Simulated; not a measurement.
# Li4Mo: one candidate of a structure search

Where does this trial cell of Li4Mo go when cell and atoms are let free?

Computed with an electronic-structure code (DFT PBE, scalar-relativistic, plane waves, PAW, unless a step's input says otherwise).

### Step 1. The structure to begin with

It takes space group P4/mmm (No. 123, tetragonal). The conventional cell has a = 3.923 Å, b = 3.923 Å, c = 4.740 Å, α = 90.00°, β = 90.00°, γ = 90.00°. Li (site symmetry 2mm) has 2 Li at 2.23 to 2.51 Å and 2 Mo at 2.26 Å as nearest neighbours. Around Mo (site symmetry 4/mmm) lie 8 Li at 2.26 Å.

Coordinates:

```cif
data_structure
_symmetry_space_group_name_H-M 'P 1'
_symmetry_Int_Tables_number 1
_cell_length_a 3.9230
_cell_length_b 3.9230
_cell_length_c 4.7403
_cell_angle_alpha 90.000
_cell_angle_beta 90.000
_cell_angle_gamma 90.000
_cell_volume 72.95
loop_
_atom_site_label
_atom_site_type_symbol
_atom_site_fract_x
_atom_site_fract_y
_atom_site_fract_z
_atom_site_occupancy
Li1 Li 0.00000 0.50000 0.76460 1
Li2 Li 0.50000 0.00000 0.76460 1
Li3 Li 0.00000 0.50000 0.23540 1
Li4 Li 0.50000 0.00000 0.23540 1
Mo1 Mo 0.50000 0.50000 0.00000 1
```

A structure generator made this guess: random cell by space group and Wyckoff sites (P4/mmm, No. 123). The dimensions are guesses.

### Step 2. Probe: one point on a coarse mesh

File input.yaml:

```yaml
crystal:
  lattice:
    - [3.92302344, 0.0, 0.0]
    - [0.0, 3.92302344, 0.0]
    - [0.0, 0.0, 4.74025052]
  atoms:
    - { symbol: Li, position: [0.0, 0.5, 0.76459544] }
    - { symbol: Li, position: [0.5, 0.0, 0.76459544] }
    - { symbol: Li, position: [0.0, 0.5, 0.23540456] }
    - { symbol: Li, position: [0.5, 0.0, 0.23540456] }
    - { symbol: Mo, position: [0.5, 0.5, 0.0] }
basis:
  ecutwfc: 420
kpoints:
  mp_grid: { grid: [4, 4, 4] }
hamiltonian:
  xc: pbe
scf:
  occupations: { method: gaussian, width: 0.1 }
  lower_state_search: "off"
output:
  forces: true
  stress: true
  eigenvalues: true
```

The run is started by

```bash
> dft run input.yaml --threads 1 --pin off --max-ram 2560MiB --backend cpu --events-out ev --progress --plain --runs-dir out
```

The log of the run (excerpt; [...] marks lines left out):

```text
[...]
SCF converged after 8 iterations
Free energy (F): -5767.145189 eV
[...]
E sigma→0 (E₀):  -5767.137580 eV
Entropy (-TS):   -0.015217 eV (-3.043 meV/atom)
Fermi energy:    5.493191 eV
[...]
--- Forces (eV/Å), atoms counted from 1 ---
  atom   1  Li     0.00000000     0.00000000    -2.38231885
  atom   2  Li     0.00000000     0.00000000    -2.38231885
  atom   3  Li     0.00000000     0.00000000     2.38231885
  atom   4  Li     0.00000000     0.00000000     2.38231885
  atom   5  Mo    -0.00000000     0.00000000     0.00000000
[...]
--- Stress (GPa, compression-positive) ---
       17.497480       0.000000       0.000000
        0.000000      17.497480       0.000000
        0.000000       0.000000      20.210333
  P = ⅓ Tr σ = 18.4018 GPa (184.018 kbar)
--- Band table (eV; the first three rows and the last of 18) ---
  k-point 0: bands = ["-53.9200", "-39.9837", "-39.9533", "-39.8988", "-39.8541", "-28.2029", "-28.2029", "-28.0992", "1.9219", "3.4954", "4.4780", "5.1786", "5.1786", "6.3027", "8.2336", "8.2336", "8.9590", "9.4779"]
[...]
```

Run time: 1.7 s. Hardware: 1 thread of Arm Neoverse V1, shared host; peak memory 0.31 GiB.

The probe gives pressure 18.4 GPa, largest force 2.38 eV/Å, gap on this mesh none (metal). A cheap, loose relaxation comes first.

### Step 3. Coarse relaxation

input.yaml: that of step 2 with these lines changed.

```diff
@@ -24 +24,6 @@
   eigenvalues: true
+relax:
+  adjacent_minimum: "off"
+  f_tol: 0.04
+  max_steps: 70
+  cell: { stress_tol: 0.4 }
```

The run is started by

```bash
> dft run input.yaml --threads 1 --pin off --max-ram 2560MiB --backend cpu --events-out ev --progress --plain --runs-dir out
```

The log of the run:

```text
Warning: RAYON_NUM_THREADS=1 ignored (pool sized by the plan → 1); use --threads N
Engine: dft, aarch64-unknown-linux-gnu
Pseudopotentials: kind: paw
Pseudopotential: Li, paw, valence charge 3, recommended cutoff 420 eV (normal), Li.paw
Pseudopotential: Mo, paw, valence charge 14, recommended cutoff 420 eV (normal), Mo.paw
Functional definition: PBE
  parameter kappa = 0.804
  parameter beta = 0.06672455060314922
  exchange = pbe_x(kappa = kappa, mu = beta*pi^2/3)
  correlation = pbe_c(beta = beta)
Crystal: 5 atoms, lattice volume = 72.953 Å³
Basis set: ecut = 420 eV, 1439 PW (Γ), exchange–correlation on 54×54×64 points (8 copies of the dense FFT grid, shifted against one another)
Bands: 18, of which v1, the nominal top of the filled ones, is band 13 counted from 1 (12 counted from 0)
Symmetry: 16 space group operations
Space group: P4/mmm (ITA 123), of the structure as read, at distance tolerance 4.2e-5 Å
k-points: 18 of 64
Non-local potential: Li, projectors of the file, l = 0: 3, l = 1: 2, l = 2: 1
Non-local potential: Mo, projectors of the file, l = 0: 3, l = 1: 2, l = 2: 2, l = 3: 1
PAW form: soft (Blöchl's): semilocal exchange-correlation on the pseudo side does not see the compensation charge
PAW one-centre angular grid: Li, 110 points (default); XC on 64 Gauss nodes
PAW one-centre angular grid: Mo, 590 points (default); XC on 64 Gauss nodes
Initial density: superposition of atomic densities (neutral atoms: chi_scale 0, normalization atom), corrected by the library's trained network
Initial wavefunctions: pseudopotential atomic-orbital guess
Functional: x = pbe(κ = 0.804, μ = 0.2195149727645171), c = pbe(β = 0.06672455060314922)
SCF iter   1: F=—  HF=-5767.151138 eV  |F-HF|=—  |Δ(HF+E_count)|=         —  Δρ=1.70e-2  dr2=7.46e-2  ethr=1.77e-3  ⟨swp⟩=5.4  Hψ=1446  notcnv=0
preconditioner: auto → Kerker (q_TF=auto, 2.297 Å⁻¹)  [metal: Δε(μ)=0.049 eV  Ē_g=3.474 eV  σ=0.100 eV  W_gap=0.27  n_scr=18 (ndim 8)  ℏωp=13.7 eV  f_vac=0.000  D(μ)=2.96/eV (n_scr^D=28)]
SCF iter   2: F=—  HF=-5767.147329 eV  |F-HF|=—  |Δ(HF+E_count)|=   3.81e-3  Δρ=9.56e-3  dr2=2.71e-2  ethr=2.87e-4  ⟨swp⟩=1.0  Hψ=468  notcnv=0
SCF iter   3: F=—  HF=-5767.145571 eV  |F-HF|=—  |Δ(HF+E_count)|=   1.76e-3  Δρ=1.12e-3  dr2=1.78e-3  ethr=1.04e-4  ⟨swp⟩=1.0  Hψ=314  notcnv=0
SCF iter   4: F=—  HF=-5767.145367 eV  |F-HF|=—  |Δ(HF+E_count)|=   2.04e-4  Δρ=6.82e-4  dr2=6.52e-4  ethr=6.84e-6  ⟨swp⟩=2.0  Hψ=391  notcnv=0
SCF iter   5: F=—  HF=-5767.145235 eV  |F-HF|=—  |Δ(HF+E_count)|=   1.32e-4  Δρ=1.78e-4  dr2=4.68e-5  ethr=2.51e-6  ⟨swp⟩=2.0  Hψ=383  notcnv=0
SCF iter   6: F=—  HF=-5767.145189 eV  |F-HF|=—  |Δ(HF+E_count)|=   4.65e-5  Δρ=4.47e-5  dr2=2.23e-6  ethr=1.80e-7  ⟨swp⟩=2.0  Hψ=372  notcnv=0
SCF iter   7: F=—  HF=-5767.145189 eV  |F-HF|=—  |Δ(HF+E_count)|=   6.02e-8  Δρ=1.05e-5  dr2=1.36e-7  ethr=8.59e-9  ⟨swp⟩=2.0  Hψ=354  notcnv=0
SCF iter   8: F=-5767.145189 eV  HF=-5767.145189 eV  |F-HF|=1.76e-10  |Δ(HF+E_count)|=   3.57e-9  Δρ=2.58e-6  dr2=6.77e-9  ethr=3.85e-10  ⟨swp⟩=5.8  Hψ=1128  notcnv=0
SCF 1 converged in 8 iterations: F = -5767.145189 eV  dr2 = 6.77e-9
relax step   1: F+E_penalty+E_count = -5767.14518873 eV  Δ(F+E_penalty+E_count) = +0.000e0 eV  max|allowed force component| = 2.382e0 eV/Å  Δτ_max = 0.0000 Å  P = +18.402 GPa  Ω = 72.953 Å³  (8 SCF iters, dr2 threshold 1.00e-7 eV, accepted)
Crystal: 5 atoms, lattice volume = 81.105 Å³
Basis set: ecut = 420 eV, 1585 PW (Γ), exchange–correlation on 54×54×64 points (8 copies of the dense FFT grid, shifted against one another)
Initial density: handed on by an earlier stage of this run
Initial wavefunctions: those handed on with the density
SCF iter   1: F=—  HF=-5769.015098 eV  |F-HF|=—  |Δ(HF+E_count)|=         —  Δρ=2.85e-2  dr2=2.13e0  ethr=3.10e-3  ⟨swp⟩=4.6  Hψ=1371  notcnv=0
preconditioner: auto → Kerker (q_TF=auto, 2.257 Å⁻¹)  [metal: Δε(μ)=0.013 eV  Ē_g=3.085 eV  σ=0.100 eV  W_gap=0.08  n_scr=18 (ndim 8)  ℏωp=13.0 eV  f_vac=0.000  D(μ)=4.17/eV (n_scr^D=36)]
SCF iter   2: F=—  HF=-5768.771108 eV  |F-HF|=—  |Δ(HF+E_count)|=   2.44e-1  Δρ=1.48e-2  dr2=6.73e-1  ethr=3.10e-3  ⟨swp⟩=1.7  Hψ=489  notcnv=0
SCF iter   3: F=—  HF=-5768.646392 eV  |F-HF|=—  |Δ(HF+E_count)|=   1.25e-1  Δρ=3.57e-3  dr2=1.91e-2  ethr=2.59e-3  ⟨swp⟩=2.0  Hψ=432  notcnv=0
SCF iter   4: F=—  HF=-5768.640917 eV  |F-HF|=—  |Δ(HF+E_count)|=   5.48e-3  Δρ=1.28e-3  dr2=1.88e-3  ethr=7.36e-5  ⟨swp⟩=1.3  Hψ=470  notcnv=0  defer=6
SCF iter   5: F=—  HF=-5768.640472 eV  |F-HF|=—  |Δ(HF+E_count)|=   4.45e-4  Δρ=4.19e-4  dr2=2.04e-4  ethr=7.25e-6  ⟨swp⟩=2.6  Hψ=457  notcnv=0  defer=6
SCF iter   6: F=—  HF=-5768.640414 eV  |F-HF|=—  |Δ(HF+E_count)|=   5.85e-5  Δρ=1.12e-4  dr2=1.81e-5  ethr=7.84e-7  ⟨swp⟩=1.9  Hψ=334  notcnv=0  defer=6
SCF iter   7: F=—  HF=-5768.640415 eV  |F-HF|=—  |Δ(HF+E_count)|=   1.13e-6  Δρ=3.03e-5  dr2=1.15e-6  ethr=6.97e-8  ⟨swp⟩=1.9  Hψ=349  notcnv=0  defer=6
SCF iter   8: F=-5768.640415 eV  HF=-5768.640415 eV  |F-HF|=1.03e-9  |Δ(HF+E_count)|=   1.70e-7  Δρ=6.84e-6  dr2=4.82e-8  ethr=1.92e-9  ⟨swp⟩=6.5  Hψ=1229  notcnv=0
SCF 2 converged in 8 iterations: F = -5768.640415 eV  dr2 = 4.82e-8
relax step   2: F+E_penalty+E_count = -5768.64041490 eV  Δ(F+E_penalty+E_count) = -1.495e0 eV  max|allowed force component| = 7.608e-1 eV/Å  Δτ_max = 0.1421 Å  P = +8.165 GPa  Ω = 81.105 Å³  energy of the carried Pulay correction = -5.318e-4 eV  (8 SCF iters, dr2 threshold 5.00e-7 eV, accepted)
Crystal: 5 atoms, lattice volume = 87.231 Å³
Basis set: ecut = 420 eV, 1705 PW (Γ), exchange–correlation on 54×54×64 points (8 copies of the dense FFT grid, shifted against one another)
iter 1 solved again at ethr=8.94e-4 eV; its pass at ethr=3.10e-3 eV (dr2=2.33e-1 eV) is discarded
SCF iter   1: F=—  HF=-5769.103373 eV  |F-HF|=—  |Δ(HF+E_count)|=         —  Δρ=9.99e-3  dr2=2.29e-1  ethr=8.94e-4  ⟨swp⟩=1.0  Hψ=1879  notcnv=0
preconditioner: auto → Kerker (q_TF=auto, 2.230 Å⁻¹)  [metal: Δε(μ)=0.053 eV  Ē_g=2.940 eV  σ=0.100 eV  W_gap=0.29  n_scr=18 (ndim 8)  ℏωp=12.6 eV  f_vac=0.000  D(μ)=5.57/eV (n_scr^D=64)]
SCF iter   2: F=—  HF=-5769.077506 eV  |F-HF|=—  |Δ(HF+E_count)|=   2.59e-2  Δρ=5.16e-3  dr2=7.53e-2  ethr=8.80e-4  ⟨swp⟩=1.0  Hψ=324  notcnv=0
SCF iter   3: F=—  HF=-5769.063871 eV  |F-HF|=—  |Δ(HF+E_count)|=   1.36e-2  Δρ=9.65e-4  dr2=2.79e-3  ethr=2.90e-4  ⟨swp⟩=1.6  Hψ=341  notcnv=0
SCF iter   4: F=—  HF=-5769.063234 eV  |F-HF|=—  |Δ(HF+E_count)|=   6.36e-4  Δρ=3.09e-4  dr2=1.10e-4  ethr=1.07e-5  ⟨swp⟩=2.1  Hψ=427  notcnv=0
SCF iter   5: F=—  HF=-5769.063111 eV  |F-HF|=—  |Δ(HF+E_count)|=   1.24e-4  Δρ=9.38e-5  dr2=1.40e-5  ethr=4.25e-7  ⟨swp⟩=2.0  Hψ=473  notcnv=0
SCF iter   6: F=—  HF=-5769.063110 eV  |F-HF|=—  |Δ(HF+E_count)|=   5.10e-7  Δρ=2.97e-5  dr2=1.37e-6  ethr=5.38e-8  ⟨swp⟩=1.8  Hψ=348  notcnv=0
SCF iter   7: F=-5769.063110 eV  HF=-5769.063110 eV  |F-HF|=1.67e-8  |Δ(HF+E_count)|=   1.20e-7  Δρ=6.82e-6  dr2=5.26e-8  ethr=1.92e-9  ⟨swp⟩=5.3  Hψ=1276  notcnv=0
SCF 3 converged in 7 iterations: F = -5769.063110 eV  dr2 = 5.26e-8
relax step   3: F+E_penalty+E_count = -5769.06311015 eV  Δ(F+E_penalty+E_count) = -4.227e-1 eV  max|allowed force component| = 1.857e-1 eV/Å  Δτ_max = 0.0592 Å  P = +4.137 GPa  Ω = 87.231 Å³  energy of the carried Pulay correction = -8.961e-4 eV  (7 SCF iters, dr2 threshold 5.00e-7 eV, accepted)
[... from here on, the SCF cycles and remarks between the steps are left out ...]
relax step   4: F+E_penalty+E_count = -5769.26250425 eV  Δ(F+E_penalty+E_count) = -1.994e-1 eV  max|allowed force component| = 1.389e-2 eV/Å  Δτ_max = 0.0219 Å  P = +2.141 GPa  Ω = 91.506 Å³  energy of the carried Pulay correction = -1.134e-3 eV  (6 SCF iters, dr2 threshold 5.00e-7 eV, accepted)
relax step   5: F+E_penalty+E_count = -5769.42495010 eV  Δ(F+E_penalty+E_count) = -1.624e-1 eV  max|allowed force component| = 1.500e-2 eV/Å  Δτ_max = 0.0210 Å  P = +1.721 GPa  Ω = 90.809 Å³  energy of the carried Pulay correction = -1.096e-3 eV  (6 SCF iters, dr2 threshold 5.00e-7 eV, accepted)
relax step   6: F+E_penalty+E_count = -5769.56724801 eV  Δ(F+E_penalty+E_count) = -1.423e-1 eV  max|allowed force component| = 2.174e-2 eV/Å  Δτ_max = 0.0100 Å  P = +0.736 GPa  Ω = 91.767 Å³  energy of the carried Pulay correction = -1.149e-3 eV  (6 SCF iters, dr2 threshold 5.00e-7 eV, accepted)
relax step   7: F+E_penalty+E_count = -5769.71057377 eV  Δ(F+E_penalty+E_count) = -1.433e-1 eV  max|allowed force component| = 2.158e-2 eV/Å  Δτ_max = 0.0187 Å  P = -0.041 GPa  Ω = 90.741 Å³  energy of the carried Pulay correction = -1.093e-3 eV  (6 SCF iters, dr2 threshold 5.00e-7 eV, accepted)
relax step   8: F+E_penalty+E_count = -5769.89603459 eV  Δ(F+E_penalty+E_count) = -1.855e-1 eV  max|allowed force component| = 1.688e-2 eV/Å  Δτ_max = 0.0347 Å  P = -0.595 GPa  Ω = 86.859 Å³  energy of the carried Pulay correction = -8.748e-4 eV  (7 SCF iters, dr2 threshold 5.00e-7 eV, accepted)
relax step   9: F+E_penalty+E_count = -5770.10147493 eV  Δ(F+E_penalty+E_count) = -2.054e-1 eV  max|allowed force component| = 3.403e-2 eV/Å  Δτ_max = 0.0390 Å  P = -1.185 GPa  Ω = 81.636 Å³  energy of the carried Pulay correction = -5.646e-4 eV  (8 SCF iters, dr2 threshold 5.00e-7 eV, accepted)
relax step  10: F+E_penalty+E_count = -5770.21805498 eV  Δ(F+E_penalty+E_count) = -1.166e-1 eV  max|allowed force component| = 1.265e-1 eV/Å  Δτ_max = 0.0055 Å  P = -0.337 GPa  Ω = 75.162 Å³  energy of the carried Pulay correction = -1.499e-4 eV  (7 SCF iters, dr2 threshold 5.00e-7 eV, accepted)
relax step  11: F+E_penalty+E_count = -5770.23360843 eV  Δ(F+E_penalty+E_count) = -1.555e-2 eV  max|allowed force component| = 1.592e-2 eV/Å  Δτ_max = 0.0319 Å  P = +0.321 GPa  Ω = 72.178 Å³  energy of the carried Pulay correction = +5.364e-5 eV  (7 SCF iters, dr2 threshold 5.00e-7 eV, accepted)
relax step  12: F+E_penalty+E_count = -5770.23405325 eV  Δ(F+E_penalty+E_count) = -4.448e-4 eV  max|allowed force component| = 1.048e-2 eV/Å  Δτ_max = 0.0031 Å  P = -0.207 GPa  Ω = 72.928 Å³  energy of the carried Pulay correction = +1.693e-6 eV  (6 SCF iters, dr2 threshold 5.00e-7 eV, accepted)
relax step  13: F+E_penalty+E_count = -5770.23426286 eV  Δ(F+E_penalty+E_count) = -2.096e-4 eV  max|allowed force component| = 2.056e-3 eV/Å  Δτ_max = 0.0014 Å  P = +0.011 GPa  Ω = 72.786 Å³  energy of the carried Pulay correction = +1.154e-5 eV  (6 SCF iters, dr2 threshold 4.69e-7 eV, accepted)
relax step  14: F+E_penalty+E_count = -5770.47459365 eV  Δ(F+E_penalty+E_count) = -2.403e-1 eV  max|allowed force component| = 7.081e-3 eV/Å  Δτ_max = 0.0000 Å  P = +3.172 GPa  Ω = 72.786 Å³  stress off target by 8.99e0 GPa  SCF on the basis re-selected at this cell (its energy is not comparable with the rows above)  (7 SCF iters)
relax step  15: F+E_penalty+E_count = -5770.58666444 eV  Δ(F+E_penalty+E_count) = -1.121e-1 eV  max|allowed force component| = 1.186e-2 eV/Å  Δτ_max = 0.0028 Å  P = +1.611 GPa  Ω = 74.658 Å³  energy of the carried Pulay correction = -8.973e-5 eV  (6 SCF iters, dr2 threshold 5.00e-7 eV, accepted)
relax step  16: F+E_penalty+E_count = -5770.64673402 eV  Δ(F+E_penalty+E_count) = -6.007e-2 eV  max|allowed force component| = 1.420e-2 eV/Å  Δτ_max = 0.0027 Å  P = +0.490 GPa  Ω = 75.949 Å³  energy of the carried Pulay correction = -1.374e-4 eV  (6 SCF iters, dr2 threshold 5.00e-7 eV, accepted)
relax step  17: F+E_penalty+E_count = -5770.65553326 eV  Δ(F+E_penalty+E_count) = -8.799e-3 eV  max|allowed force component| = 2.615e-3 eV/Å  Δτ_max = 0.0024 Å  P = +0.127 GPa  Ω = 76.013 Å³  energy of the carried Pulay correction = -1.201e-4 eV  (6 SCF iters, dr2 threshold 5.00e-7 eV, accepted)
Basis set: ecut = 420 eV, 1481 PW (Γ), exchange–correlation on 48×48×100 points (8 copies of the dense FFT grid, shifted against one another)
iter 1 solved again at ethr=3.38e-8 eV; its pass at ethr=3.10e-3 eV (dr2=8.79e-6 eV) is discarded
SCF iter   1: F=—  HF=-5770.655494 eV  |F-HF|=—  |Δ(HF+E_count)|=         —  Δρ=3.27e-4  dr2=3.53e-6  ethr=3.38e-8  ⟨swp⟩=3.0  Hψ=2179  notcnv=0
preconditioner: auto → Kerker (q_TF=auto, 2.282 Å⁻¹)  [metal: Δε(μ)=0.031 eV  Ē_g=3.249 eV  σ=0.100 eV  W_gap=0.17  n_scr=16 (ndim 8)  ℏωp=13.5 eV  f_vac=0.000  D(μ)=6.73/eV (n_scr^D=84)]
SCF iter   2: F=—  HF=-5770.655810 eV  |F-HF|=—  |Δ(HF+E_count)|=   3.16e-4  Δρ=1.66e-4  dr2=6.29e-7  ethr=1.36e-8  ⟨swp⟩=2.0  Hψ=518  notcnv=0
SCF iter   3: F=—  HF=-5770.655894 eV  |F-HF|=—  |Δ(HF+E_count)|=   8.40e-5  Δρ=4.29e-5  dr2=1.58e-7  ethr=2.42e-9  ⟨swp⟩=2.0  Hψ=543  notcnv=0
SCF iter   4: F=—  HF=-5770.655899 eV  |F-HF|=—  |Δ(HF+E_count)|=   4.99e-6  Δρ=1.79e-5  dr2=6.06e-8  ethr=6.08e-10  ⟨swp⟩=1.8  Hψ=365  notcnv=0
SCF iter   5: F=—  HF=-5770.655900 eV  |F-HF|=—  |Δ(HF+E_count)|=   9.75e-7  Δρ=3.93e-6  dr2=7.38e-9  ethr=2.33e-10  ⟨swp⟩=1.7  Hψ=351  notcnv=0
SCF iter   6: F=-5770.655900 eV  HF=-5770.655900 eV  |F-HF|=4.43e-10  |Δ(HF+E_count)|=   4.54e-8  Δρ=4.44e-7  dr2=1.04e-10  ethr=1.23e-11  ⟨swp⟩=3.1  Hψ=873  notcnv=0
SCF 18 converged in 6 iterations: F = -5770.655900 eV  dr2 = 1.04e-10
relax step  18: F+E_penalty+E_count = -5770.65589969 eV  Δ(F+E_penalty+E_count) = -3.664e-4 eV  max|allowed force component| = 2.621e-3 eV/Å  Δτ_max = 0.0000 Å  P = +0.136 GPa  Ω = 76.013 Å³  stress off target by 2.24e-1 GPa  SCF on the basis re-selected at this cell (its energy is not comparable with the rows above)  (6 SCF iters)
basis re-selected at this cell: Δ(F+E_penalty+E_count) = -3.664e-4 eV, ΔP = +0.010 GPa vs the last step (what re-selecting the basis moved, of the pressure what is left beyond the Pulay correction that the steps carried, after the strain that the cell walked since its last selection, with what the two solves' SCF thresholds leave and, on support functions, any second-order correction that the steps lacked; it is no measure of the basis error at this ecutwfc). The dense FFT grid was sized anew with the basis: this SCF ran on 24×24×50 points, the steps before it on 24×24×45, so part of this shift can come from that change (see relax.cell in the input reference). This SCF's stress stands 2.24e-1 GPa from its target on what of the cell is left free (relax.cell.stress_tol is 4.00e-1 GPa) and its largest allowed force component is 2.62e-3 eV/Å (relax.f_tol is 4.00e-2 eV/Å): within both
SCF converged after 6 iterations
Free energy (F): -5770.655900 eV
Harris-Foulkes:  -5770.655900 eV  (|F-HF|=4.43e-10)
Internal energy: -5770.622240 eV  (E = F + TS)
E sigma→0 (E₀):  -5770.639070 eV
Entropy (-TS):   -0.033660 eV (-6.732 meV/atom)
Fermi energy:    5.584767 eV
--- Per-component energies (eV) ---
  E_band       = -564.398014
  E_kinetic    = 525.511315
  E_local      = -2151.695689  (includes V_loc(G=0)·N_el)
  E_nonlocal   = 12.885313
  E_hartree    = 761.262101
  E_xc         = -222.468638
  E_vxc        = -278.989539  (∫ρ·V_xc dr)
  E_paw        = -3285.758587  (= ΣΔE_a)
  E_vpaw       = -194.633446  (= ΣTr[D̂ρ^β])
  E_aug_tail   = 0.000092  (compensation charges beyond the density's cutoff)
  E_ewald      = -1410.358147
  E_smearing   = -0.033660  (= −TS)
  E_closure    = -0.000000  (closes the sum)
  Σ components = -5770.655900   (vs F -5770.655900, Δ=0.00e0)
--- Forces (eV/Å), atoms counted from 1 ---
  atom   1  Li     0.00000000     0.00000000    -0.00262068
  atom   2  Li    -0.00000000     0.00000000    -0.00262068
  atom   3  Li    -0.00000000     0.00000000     0.00262068
  atom   4  Li     0.00000000     0.00000000     0.00262068
  atom   5  Mo    -0.00000000    -0.00000000     0.00000000
  max |Σ_I F_I| component: 2.08e-17 eV/Å
--- Stress (GPa, compression-positive) ---
        0.223887       0.000000       0.000000
        0.000000       0.223887       0.000000
        0.000000       0.000000      -0.038444
  P = ⅓ Tr σ = 0.1364 GPa (1.364 kbar)
--- Band table (eV; the first three rows and the last of 18) ---
  k-point 0: bands = ["-54.9919", "-40.5111", "-40.4972", "-40.2818", "-40.2718", "-28.9839", "-28.9839", "-28.9205", "1.2768", "2.7288", "4.1365", "4.4327", "4.9017", "6.4406", "6.4406", "7.4661", "11.1192", "11.1192"]
  k-point 1: bands = ["-54.9919", "-40.5114", "-40.4970", "-40.2818", "-40.2718", "-28.9839", "-28.9839", "-28.9205", "1.3594", "2.4866", "4.1370", "4.4967", "5.1445", "6.4305", "6.4305", "7.4661", "10.4908", "11.3674"]
  k-point 2: bands = ["-54.9919", "-40.5116", "-40.4967", "-40.2818", "-40.2719", "-28.9839", "-28.9839", "-28.9205", "1.4736", "2.2441", "4.1375", "4.5236", "5.4143", "6.4206", "6.4206", "7.4661", "9.9562", "11.8651"]
  k-point 17: bands = ["-54.9647", "-40.3894", "-40.3894", "-40.3777", "-40.3777", "-29.1462", "-29.1462", "-28.8852", "3.6699", "4.6161", "4.8149", "4.8149", "5.4125", "5.5491", "8.1315", "8.2939", "9.0453", "9.0453"]
--- Relaxed structure (16 steps of the walk, 16 accepted, 2 SCFs on fresh bases) ---
  F+E_penalty+E_count = -5770.65589969 eV   max|allowed force component| = 2.621e-3 eV/Å   (the final SCF, on the basis selected at the relaxed cell)
  cell:  # Å, volume = 76.0131 Å³
    - [3.228305566293671, -6.59993846306334e-33, 0.0]
    - [-6.59993846306334e-33, 3.228305566293671, 0.0]
    - [0.0, 0.0, 7.293554552103902]
  atoms:
    - { symbol: Li, position: [2.6378660752340214e-33, 0.5, 0.6851629734444448] }
    - { symbol: Li, position: [0.5, 1.1712132637310228e-33, 0.6851629734444448] }
    - { symbol: Li, position: [2.6574265678987497e-33, 0.5, 0.31483702655555523] }
    - { symbol: Li, position: [0.5, -3.990915812212448e-34, 0.31483702655555523] }
    - { symbol: Mo, position: [0.5, 0.5, -1.0704215200913393e-18] }
```

Wall time 33 s (1 thread of Arm Neoverse V1, shared host); peak memory 0.33 GiB.

The steps of the relaxation:

| step | energy from step 1 (eV/cell) | largest force component (eV/Å) | pressure (GPa) | volume (Å³) |
| --- | --- | --- | --- | --- |
| 1 | 0.0000 | 2.3823 | 18.40 | 72.95 |
| 2 | -1.4952 | 0.7608 | 8.17 | 81.10 |
| 3 | -1.9179 | 0.1857 | 4.14 | 87.23 |
| 4 | -2.1173 | 0.0139 | 2.14 | 91.51 |
| 5 | -2.2798 | 0.0150 | 1.72 | 90.81 |
| 6 | -2.4221 | 0.0217 | 0.74 | 91.77 |
| 7 | -2.5654 | 0.0216 | -0.04 | 90.74 |
| 8 | -2.7508 | 0.0169 | -0.59 | 86.86 |
| 9 | -2.9563 | 0.0340 | -1.19 | 81.64 |
| 10 | -3.0729 | 0.1265 | -0.34 | 75.16 |
| 11 | -3.0884 | 0.0159 | 0.32 | 72.18 |
| 12 | -3.0889 | 0.0105 | -0.21 | 72.93 |
| 13 | -3.0891 | 0.0021 | 0.01 | 72.79 |
| 14 | -3.3294 | 0.0071 | 3.17 | 72.79 |
| 15 | -3.4415 | 0.0119 | 1.61 | 74.66 |
| 16 | -3.5015 | 0.0142 | 0.49 | 75.95 |
| 17 | -3.5103 | 0.0026 | 0.13 | 76.01 |
| 18 | -3.5107 | 0.0026 | 0.14 | 76.01 |

Step 1 is the start. Steps 14, 18 each repeat the geometry before them on a plane-wave basis chosen anew, so the energy can jump there without any move.

|  | before | after | change |
| --- | --- | --- | --- |
| a (Å) | 3.923 | 3.228 | -17.7 % |
| b (Å) | 3.923 | 3.228 | -17.7 % |
| c (Å) | 4.740 | 7.294 | +53.9 % |
| volume (Å³/atom) | 14.59 | 15.20 | +4.2 % |
| shortest distance (Å) | 2.232 | 2.283 | +2.3 % |
| space group (0.01 Å) | P4/mmm | P4/mmm | same |

Forces and stress were held to the start's 16 operations: a distortion of lower symmetry was not tested.

(Part 1 of 3 ends here.)
